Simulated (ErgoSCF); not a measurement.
# RbF (SMILES [F][Rb]): levels of theory compared

We compute a comparison of 6 runs (HF/STO-3G, HF/3-21G, BHandH/STO-3G, UB3LYP5/STO-3G, UOLYP/STO-3G, PBE0/3-21G) of RbF. 

The results are computed with ErgoSCF 3.8.

12 further runs of the same task are left out: 7 that didn't finish, 5 set aside as unsound or not needed.

## 1. The system as given

The species is RbF (2 atoms), meant as a singlet with charge 0. As SMILES, `[F][Rb]`. The shape comes from GFN2-xTB, which is rough for such elements, and wasn't checked as a minimum.

Bond lengths: F1–Rb2 2.198 Å.

## 2. A single-point energy at HF/STO-3G (run 1)

mol.xyz reads:

```xyz
2

F      0.000000     0.000000     0.000000
Rb     0.000000     0.000000     2.197590
```

job.ego reads:

```
set_nthreads(1)
molecule "mol.xyz"
scf.max_number_of_iterations = 120
basis = "STO-3G"
tmpdir = "."
scf.output_mulliken_pop = 1
scf.use_diagonalization = 1
run "HF"
```

The basis set STO-3G is read from a file made from the Basis Set Exchange's data (not shown).

The run is started by

```bash
$ ergo job.ego
```

What it wrote:

```text
[...]
INSC SCF_general constructor, number of basis functions: 27
[...]
INSC Energy   1 =      -2953.72508602122
[...]
INDE E_LUMO =          0.31208889050
[...]
INSC Energy  10 =      -3005.59951665992  ( diff     -0.000000000006366 )
[...]
RESC CONVERGED after  10 iterations.
RESC FINAL ENERGY:      -3005.59951665992
[...]
INSC SCF: dipole_moment_x [atomic units] =      -0.00000000
INSC SCF: dipole_moment_y [atomic units] =      -0.00000000
INSC SCF: dipole_moment_z [atomic units] =       2.74907012
[...]
```

Wall time 1.4 s (1 thread of Arm Neoverse V2, shared host).

## 3. The energy at HF/3-21G (run 2)

molecule.xyz reads:

```xyz
2
FRb
F      0.000000     0.000000     0.000000
Rb     0.000000     0.000000     2.197590
```

run.inp reads:

```
# FRb, HF
set_nthreads(1)
basis = "3-21G"
tmpdir = "."
scf.use_diagonalization = 1
scf.output_mulliken_pop = 1
scf.max_number_of_iterations = 120
molecule "molecule.xyz"
run "HF"
```

The basis set 3-21G is read from a file made from the Basis Set Exchange's data (not shown).

The run is started by

```bash
$ ergo run.inp
```

What it wrote:

```text
[...]
INSC SCF_general constructor, number of basis functions: 35
[...]
INSC Energy   1 =      -2410.35984701270
[...]
INDE E_LUMO =         -0.00485222870
[...]
INSC Energy  17 =      -3023.56966060069  ( diff      0.000000000001364 )
[...]
RESC CONVERGED after  17 iterations.
RESC FINAL ENERGY:      -3023.56966060069
[...]
INSC SCF: dipole_moment_x [atomic units] =      -0.00000000
INSC SCF: dipole_moment_y [atomic units] =       0.00000000
INSC SCF: dipole_moment_z [atomic units] =       3.63602834
[...]
```

It took 2.2 s on 1 thread of Arm Neoverse V2, shared host.

Runs 3 to 5 aren't shown in full; the table further down has their settings and results.

## 4. A single-point energy at PBE0/3-21G (run 6)

ergo.in reads:

```
set_nthreads("env")
molecule_inline
F      0.00000000     0.00000000     0.00000000
Rb     0.00000000     0.00000000     4.15284323
EOF
XC.radint = 1e-11
XC.sparse_mode = 0
spin_polarization = 0
scf.output_mulliken_pop = 1
scf.max_number_of_iterations = 120
basis = "3-21G"
XC.angint = 41
scf.use_diagonalization = 1
tmpdir = "."
run "PBE0"
```

The basis set 3-21G is read from a file made from the Basis Set Exchange's data (not shown).

The run is started by

```bash
$ ergo ergo.in
```

What it wrote:

```text
[...]
INDF Weighted mixed functional:
[...]
INSC Energy   1 =      -2420.04791515415
[...]
INDE E_LUMO =         -0.04854552367
[...]
INSC Energy  32 =      -3025.33717853946  ( diff     -0.000000000000455 )
[...]
RESC CONVERGED after  32 iterations.
RESC FINAL ENERGY:      -3025.33717853946
[...]
INSC SCF: dipole_moment_x [atomic units] =      -0.00000000
INSC SCF: dipole_moment_y [atomic units] =       0.00000000
INSC SCF: dipole_moment_z [atomic units] =       2.76622432
[...]
```

It took 6 s on 1 thread of Arm Neoverse V2, shared host.

## 5. The series

```
run           level           solver  iteration cap   energy (Eh)  dipole moment (D)  wall time
  1       HF/STO-3G  diagonalisation            120  -3005.599517               6.99      1.4 s
  2        HF/3-21G  diagonalisation            120  -3023.569661               9.24      2.2 s
  3   BHandH/STO-3G     purification            150  -3004.270358               5.60      1.9 s
  4  UB3LYP5/STO-3G  diagonalisation             80  -3007.205634               4.85      6.3 s
  5    UOLYP/STO-3G     purification            100  -3008.281268               4.64      5.4 s
  6      PBE0/3-21G  diagonalisation            120  -3025.337179               7.03        6 s
```

## 6. Summary of results

| quantity | value |
| --- | --- |
| run 6: total energy | -3025.33718 Eh |
| run 6: dipole moment | 7.03 D |

In words: The dipole moment (its size) runs from 4.64 D (UOLYP/STO-3G) to 9.24 D (HF/3-21G). The two ends differ in method and basis. Totals of different functionals can't be ranked against each other. In runs 1, 3, 4, 5 the basis is minimal, so the values are rough. In runs 1, 2, 3, 4, 5, 6 relativity is left out where basis or elements ask for it. All runs together took 23 s, the longest 6.3 s.
